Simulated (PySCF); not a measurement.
# RuCl₆−: ligand-field states, part 2 of 2

PySCF 2.14.0. Atoms count from 0. The steps go on from the part before.

## (6) Ligand-field states: state-averaged CASSCF (bond length × 1.02) in water

The job: settings as JSON, then the geometry in Å.

```
{"job": {"kind": "lf", "basis": {"metal": "x2c-TZVPall", "ligand": "x2c-SVPall"}, "nevpt": true, "solvent": "water", "reuse": true}, "charge": -1, "metal": "Ru", "open_shell": "d3"}
Ru     0.000000     0.000000     0.000000
Cl     0.000000     0.000000     2.320500
Cl     0.000000     0.000000    -2.320500
Cl     2.320500     0.000000     0.000000
Cl    -2.320500     0.000000     0.000000
Cl     0.000000     2.320500     0.000000
Cl    -0.000000    -2.320500     0.000000
```

Method: state-averaged CASSCF of the metal d shell, SC-NEVPT2 on the averaged canonical orbitals, state-interaction spin-orbit coupling.

The program printed:

```text
basis functions 171, electrons 147, active (3e, 5o)
start from the orbitals of the previous structure
stage 1: DIIS on the effective Fock matrix, level shift 0.30
cycle   1  E = -7290.9884881522  dE = -7.291e+03  max|g| = 5.678e+00
cycle   2  E = -7292.4831205977  dE = -1.495e+00  max|g| = 3.010e-01
cycle   3  E = -7291.4893739160  dE =  9.937e-01  max|g| = 3.790e-01
cycle   4  E = -7291.6766310991  dE = -1.873e-01  max|g| = 1.948e-01
cycle   5  E = -7291.3761571828  dE =  3.005e-01  max|g| = 5.494e-01
cycle   6  E = -7291.8433772257  dE = -4.672e-01  max|g| = 3.726e-01
cycle   7  E = -7291.1451592181  dE =  6.982e-01  max|g| = 8.344e-01
cycle   8  E = -7291.8551865136  dE = -7.100e-01  max|g| = 4.831e-01
cycle   9  E = -7292.4182525213  dE = -5.631e-01  max|g| = 2.441e-01
cycle  10  E = -7292.3810357938  dE =  3.722e-02  max|g| = 4.467e-01
cycle  11  E = -7292.2955711084  dE =  8.546e-02  max|g| = 5.715e-01
cycle  12  E = -7292.2834016663  dE =  1.217e-02  max|g| = 5.884e-01
cycle  13  E = -7292.2835340077  dE = -1.323e-04  max|g| = 5.880e-01
cycle  14  E = -7292.2928398795  dE = -9.306e-03  max|g| = 5.729e-01
cycle  15  E = -7292.3092680010  dE = -1.643e-02  max|g| = 5.576e-01
stage 2: quasi-Newton rotations from the point of smallest gradient
cycle  17  E = -7291.9762697131  dE = -2.996e-01  max|g| = 4.444e-01
cycle  18  E = -7292.2681456612  dE = -2.919e-01  max|g| = 4.394e-01
cycle  20  E = -7292.4320480465  dE = -1.639e-01  max|g| = 2.093e-01
cycle  21  E = -7292.5242459209  dE = -9.220e-02  max|g| = 8.781e-02
cycle  24  E = -7292.5317763943  dE = -7.530e-03  max|g| = 6.983e-02
cycle  25  E = -7292.5381595681  dE = -6.383e-03  max|g| = 3.812e-02
cycle  26  E = -7292.5388033471  dE = -6.438e-04  max|g| = 7.782e-03
cycle  27  E = -7292.5389380629  dE = -1.347e-04  max|g| = 3.920e-03
cycle  28  E = -7292.5389619526  dE = -2.389e-05  max|g| = 1.212e-03
cycle  29  E = -7292.5389641991  dE = -2.246e-06  max|g| = 3.777e-04
cycle  30  E = -7292.5389643677  dE = -1.686e-07  max|g| = 6.947e-05
cycle  31  E = -7292.5389643714  dE = -3.620e-09  max|g| = 6.041e-06
converged average energy = -7292.5389643714

 mult deg   label        CASSCF/cm-1   NEVPT2/cm-1
   4   1   4A2g                0.0           0.0
   2   2   2Eg             11334.2       10697.6
   2   3   2T1g            12351.0       10971.6
   2   3   2T2g            19076.3       16948.8
   4   3   4T2g            28822.1       33612.0
   4   3   4T1g            35055.5       37305.2
   2   3   2T2g            37367.7       40324.1
   2   1   2A1g            37473.2       41388.4
   2   3   2T1g            39148.6       42205.7
   2   3   2T1g            42167.8       43399.5
   2   2   2Eg             40891.2       43520.8
   2   3   2T2g            46199.0       46215.5
   2   1   2A2g            49039.5       47449.5
   2   2   2Eg             57350.0       53850.0
   4   3   4T1g            60508.8       64362.1
   2   3   2T2g            68551.1       69323.3
   2   3   2T1g            67495.9       69679.7
   2   3   2T1g            72126.0       71260.0
   2   3   2T2g            83459.4       76367.6
   2   2   2Eg            101870.0       93920.1

spin-orbit levels / cm-1
      0.00  x4  4A2g 0.99
  10656.81  x4  2Eg 0.95
  10862.99  x4  2T1g 0.95 2Eg 0.03
  11095.48  x2  2T1g 1.00
  17168.94  x4  2T2g 0.96
  17194.79  x2  2T2g 1.00
  33248.65  x2  4T2g 0.99
  33449.14  x4  4T2g 0.97
  33781.93  x4  4T2g 0.96 4T1g 0.03
  33909.50  x2  4T2g 0.99
  37046.57  x2  4T1g 0.96
  37310.29  x4  4T1g 0.96
  37539.10  x2  4T1g 0.97
  37628.74  x4  4T1g 0.96 4T2g 0.03
  40200.98  x2  2T2g 0.97
  40363.77  x4  2T2g 0.93 2T1g 0.03
  41359.03  x2  2A1g 0.66 2T1g 0.27 2T1g 0.05
  41972.75  x2  2T1g 0.68 2A1g 0.29
  42524.83  x4  2T1g 0.96
  43610.23  x4  2T1g 0.80 2Eg 0.11 2T2g 0.05
```

It took 22 s on 1 thread of Arm Neoverse V2, shared host; peak memory 0.53 GiB.

Warnings kept with the result: an active orbital is not mainly the metal shell.

An active orbital is only 56 % metal, under the run's own bar for a metal shell, so levels, ζ, ground spin and magnetism of this run may not be those of the metal's shell and are not read here.

## (7) Ligand-field states: state-averaged CASSCF (bond length × 1.05) in water

The job: settings as JSON, then the geometry in Å.

```
{"job": {"kind": "lf", "basis": {"metal": "x2c-TZVPall", "ligand": "x2c-SVPall"}, "nevpt": true, "solvent": "water", "reuse": true}, "charge": -1, "metal": "Ru", "open_shell": "d3"}
Ru     0.000000     0.000000     0.000000
Cl     0.000000     0.000000     2.388700
Cl     0.000000     0.000000    -2.388700
Cl     2.388700     0.000000     0.000000
Cl    -2.388700     0.000000     0.000000
Cl     0.000000     2.388700     0.000000
Cl    -0.000000    -2.388700     0.000000
```

Level: state-averaged CASSCF of the metal d shell, SC-NEVPT2 on the averaged canonical orbitals, state-interaction spin-orbit coupling.

The program printed:

```text
basis functions 171, electrons 147, active (3e, 5o)
start from the orbitals of the previous structure
stage 1: DIIS on the effective Fock matrix, level shift 0.30
cycle   1  E = -7291.9354140350  dE = -7.292e+03  max|g| = 3.193e+00
cycle   2  E = -7292.5206196457  dE = -5.852e-01  max|g| = 1.989e-01
cycle   3  E = -7291.6129129980  dE =  9.077e-01  max|g| = 3.431e-01
cycle   4  E = -7291.6623955334  dE = -4.948e-02  max|g| = 2.342e-01
cycle   5  E = -7291.6329261261  dE =  2.947e-02  max|g| = 2.511e-01
cycle   6  E = -7291.7240006136  dE = -9.107e-02  max|g| = 1.378e-01
cycle   7  E = -7291.5886264951  dE =  1.354e-01  max|g| = 4.989e-01
cycle   8  E = -7292.1342288531  dE = -5.456e-01  max|g| = 6.321e-01
cycle   9  E = -7292.4338048187  dE = -2.996e-01  max|g| = 4.043e-01
cycle  10  E = -7292.5138370875  dE = -8.003e-02  max|g| = 2.007e-01
cycle  11  E = -7292.5314887005  dE = -1.765e-02  max|g| = 9.819e-02
cycle  12  E = -7292.5392830843  dE = -7.794e-03  max|g| = 6.403e-02
cycle  13  E = -7292.5416414656  dE = -2.358e-03  max|g| = 5.257e-02
cycle  14  E = -7292.5419560382  dE = -3.146e-04  max|g| = 4.824e-02
cycle  15  E = -7292.5416591050  dE =  2.969e-04  max|g| = 5.833e-02
stage 2: quasi-Newton rotations from the point of smallest gradient
cycle  18  E = -7292.5438366459  dE = -1.881e-03  max|g| = 2.523e-02
cycle  19  E = -7292.5445867940  dE = -7.501e-04  max|g| = 5.682e-03
cycle  20  E = -7292.5446445650  dE = -5.777e-05  max|g| = 1.725e-03
cycle  21  E = -7292.5446557372  dE = -1.117e-05  max|g| = 8.641e-04
cycle  22  E = -7292.5446583703  dE = -2.633e-06  max|g| = 3.595e-04
cycle  23  E = -7292.5446588096  dE = -4.393e-07  max|g| = 1.744e-04
cycle  24  E = -7292.5446588465  dE = -3.691e-08  max|g| = 4.217e-05
cycle  25  E = -7292.5446588479  dE = -1.354e-09  max|g| = 4.256e-06
converged average energy = -7292.5446588479

 mult deg   label        CASSCF/cm-1   NEVPT2/cm-1
   4   1   4A2g                0.0           0.0
   2   2   2Eg             11701.4       11229.8
   2   3   2T1g            12651.0       11453.2
   2   3   2T2g            19483.8       17797.5
   4   3   4T2g            25880.2       32652.1
   4   3   4T1g            32000.6       36316.5
   2   3   2T2g            34368.9       39249.7
   2   1   2A1g            34727.5       40677.8
   2   3   2T1g            36397.1       41385.9
   2   3   2T1g            39127.5       42394.6
   2   2   2Eg             38183.7       42836.8
   2   3   2T2g            43529.4       45436.9
   2   1   2A2g            46152.0       46672.8
   2   2   2Eg             54842.4       53397.3
   4   3   4T1g            55497.9       60936.8
   2   3   2T2g            63461.5       65537.1
   2   3   2T1g            62387.5       65974.4
   2   3   2T1g            67013.6       67372.1
   2   3   2T2g            78249.6       72119.3
   2   2   2Eg             95541.5       84246.2

spin-orbit levels / cm-1
      0.00  x4  4A2g 0.99
  11190.44  x4  2Eg 0.96
  11339.45  x4  2T1g 0.96
  11583.64  x2  2T1g 1.00
  17992.50  x4  2T2g 0.96
  18057.92  x2  2T2g 1.00
  32282.13  x2  4T2g 0.99
  32481.88  x4  4T2g 0.97
  32818.08  x4  4T2g 0.96 4T1g 0.04
  32949.53  x2  4T2g 0.99
  36069.43  x2  4T1g 0.96
  36327.44  x4  4T1g 0.96
  36546.82  x2  4T1g 0.97
  36639.96  x4  4T1g 0.96 4T2g 0.03
  39123.83  x2  2T2g 0.97
  39300.48  x4  2T2g 0.94 2T1g 0.03
  40568.90  x2  2A1g 0.54 2T1g 0.38 2T1g 0.06
  41177.87  x2  2T1g 0.57 2A1g 0.41
  41714.61  x4  2T1g 0.94 2T1g 0.04
  42600.85  x4  2T1g 0.88 2T1g 0.05 2T2g 0.04
```

It took 19 s on 1 thread of Arm Neoverse V2, shared host; peak memory 0.54 GiB.

Warnings kept with the result: an active orbital is not mainly the metal shell.

An active orbital is only 54 % metal, under the run's own bar for a metal shell, so levels, ζ, ground spin and magnetism of this run may not be those of the metal's shell and are not read here.

## (8) Ligand-field states: state-averaged CASSCF (bond length × 1.09) in water

The job: settings as JSON, then the geometry in Å.

```
{"job": {"kind": "lf", "basis": {"metal": "x2c-TZVPall", "ligand": "x2c-SVPall"}, "nevpt": true, "solvent": "water", "reuse": true}, "charge": -1, "metal": "Ru", "open_shell": "d3"}
Ru     0.000000     0.000000     0.000000
Cl     0.000000     0.000000     2.479800
Cl     0.000000     0.000000    -2.479800
Cl     2.479800     0.000000     0.000000
Cl    -2.479800     0.000000     0.000000
Cl     0.000000     2.479800     0.000000
Cl    -0.000000    -2.479800     0.000000
```

Level: state-averaged CASSCF of the metal d shell, SC-NEVPT2 on the averaged canonical orbitals, state-interaction spin-orbit coupling.

The program printed:

```text
basis functions 171, electrons 147, active (3e, 5o)
start from the orbitals of the previous structure
stage 1: DIIS on the effective Fock matrix, level shift 0.30
cycle   1  E = -7291.7938595640  dE = -7.292e+03  max|g| = 2.999e+00
cycle   2  E = -7291.7214895973  dE =  7.237e-02  max|g| = 2.623e-01
cycle   3  E = -7291.8206001209  dE = -9.911e-02  max|g| = 5.506e-01
cycle   4  E = -7292.4703700585  dE = -6.498e-01  max|g| = 2.770e-01
cycle   5  E = -7292.4708182609  dE = -4.482e-04  max|g| = 2.811e-01
cycle   6  E = -7292.4672351664  dE =  3.583e-03  max|g| = 2.920e-01
cycle   7  E = -7292.4372068640  dE =  3.003e-02  max|g| = 3.530e-01
cycle   8  E = -7292.4193231946  dE =  1.788e-02  max|g| = 3.619e-01
cycle   9  E = -7292.4596328102  dE = -4.031e-02  max|g| = 2.404e-01
cycle  10  E = -7292.4592344427  dE =  3.984e-04  max|g| = 1.719e-01
cycle  11  E = -7292.4339841834  dE =  2.525e-02  max|g| = 1.773e-01
cycle  12  E = -7292.3662635983  dE =  6.772e-02  max|g| = 1.834e-01
cycle  13  E = -7292.2854614255  dE =  8.080e-02  max|g| = 1.775e-01
cycle  14  E = -7292.1939950085  dE =  9.147e-02  max|g| = 2.849e-01
cycle  15  E = -7292.1049802123  dE =  8.901e-02  max|g| = 3.636e-01
stage 2: quasi-Newton rotations from the point of smallest gradient
cycle  18  E = -7292.5074475500  dE = -4.821e-02  max|g| = 7.417e-02
cycle  19  E = -7292.5201641107  dE = -1.272e-02  max|g| = 1.125e-01
cycle  20  E = -7292.5279418563  dE = -7.778e-03  max|g| = 1.407e-02
cycle  21  E = -7292.5289994314  dE = -1.058e-03  max|g| = 9.765e-03
cycle  22  E = -7292.5294863949  dE = -4.870e-04  max|g| = 3.945e-03
cycle  23  E = -7292.5295030152  dE = -1.662e-05  max|g| = 1.179e-03
cycle  24  E = -7292.5295051616  dE = -2.146e-06  max|g| = 3.006e-04
cycle  25  E = -7292.5295052413  dE = -7.969e-08  max|g| = 3.435e-05
cycle  26  E = -7292.5295052437  dE = -2.447e-09  max|g| = 1.078e-05
cycle  27  E = -7292.5295052439  dE = -1.455e-10  max|g| = 2.719e-06
converged average energy = -7292.5295052439

 mult deg   label        CASSCF/cm-1   NEVPT2/cm-1
   4   1   4A2g                0.0           0.0
   2   2   2Eg             12245.4       11991.1
   2   3   2T1g            13100.2       12148.1
   2   3   2T2g            20062.9       19195.8
   4   3   4T2g            22278.2       32861.8
   4   3   4T1g            28182.1       36383.3
   2   3   2T2g            30579.5       39092.9
   2   1   2A1g            31400.6       41239.1
   2   3   2T1g            32976.8       41635.7
   2   3   2T1g            35271.2       42493.9
   2   2   2Eg             34887.1       43419.0
   2   3   2T2g            40237.8       45741.9
   2   1   2A2g            42505.9       47064.5
   2   2   2Eg             51822.6       54266.5
   4   3   4T1g            50053.9       58174.3
   2   3   2T2g            57898.0       62088.6
   2   3   2T1g            56712.9       62597.3
   2   3   2T1g            61338.5       63715.4
   2   3   2T2g            72389.4       67807.6
   2   2   2Eg             89921.2       68965.3

spin-orbit levels / cm-1
      0.00  x4  4A2g 1.00
  11959.46  x4  2Eg 0.98
  12030.75  x4  2T1g 0.98
  12290.56  x2  2T1g 1.00
  19350.91  x4  2T2g 0.97
  19472.66  x2  2T2g 1.00
  32478.74  x2  4T2g 0.99
  32672.87  x4  4T2g 0.97
  33014.47  x4  4T2g 0.95 4T1g 0.04
  33153.86  x2  4T2g 0.98
  36144.66  x2  4T1g 0.97
  36395.52  x4  4T1g 0.96
  36613.62  x2  4T1g 0.97
  36710.72  x4  4T1g 0.95 4T2g 0.04
  38965.60  x2  2T2g 0.97
  39162.14  x4  2T2g 0.95
  40881.61  x2  2T1g 0.65 2A1g 0.29 2T1g 0.05
  41588.25  x2  2A1g 0.66 2T1g 0.32
  41994.05  x4  2T1g 0.92 2T1g 0.06
  42651.41  x4  2T1g 0.88 2T1g 0.07 2T2g 0.03
```

It took 20 s on 1 thread of Arm Neoverse V2, shared host; peak memory 0.54 GiB.

Warnings kept with the result: an active orbital is not mainly the metal shell.

An active orbital is only 52 % metal, under the run's own bar for a metal shell, so levels, ζ, ground spin and magnetism of this run may not be those of the metal's shell and are not read here.

## (9) What came out

The summary covers parts 1 to 2.

| quantity | value |
| --- | --- |
| ligand-field states | no level gives a usable value |

What this shows: Steps 2, 3, 4, 5, 6, 7, 8 are set aside: its active space failed the test for the metal's shell.
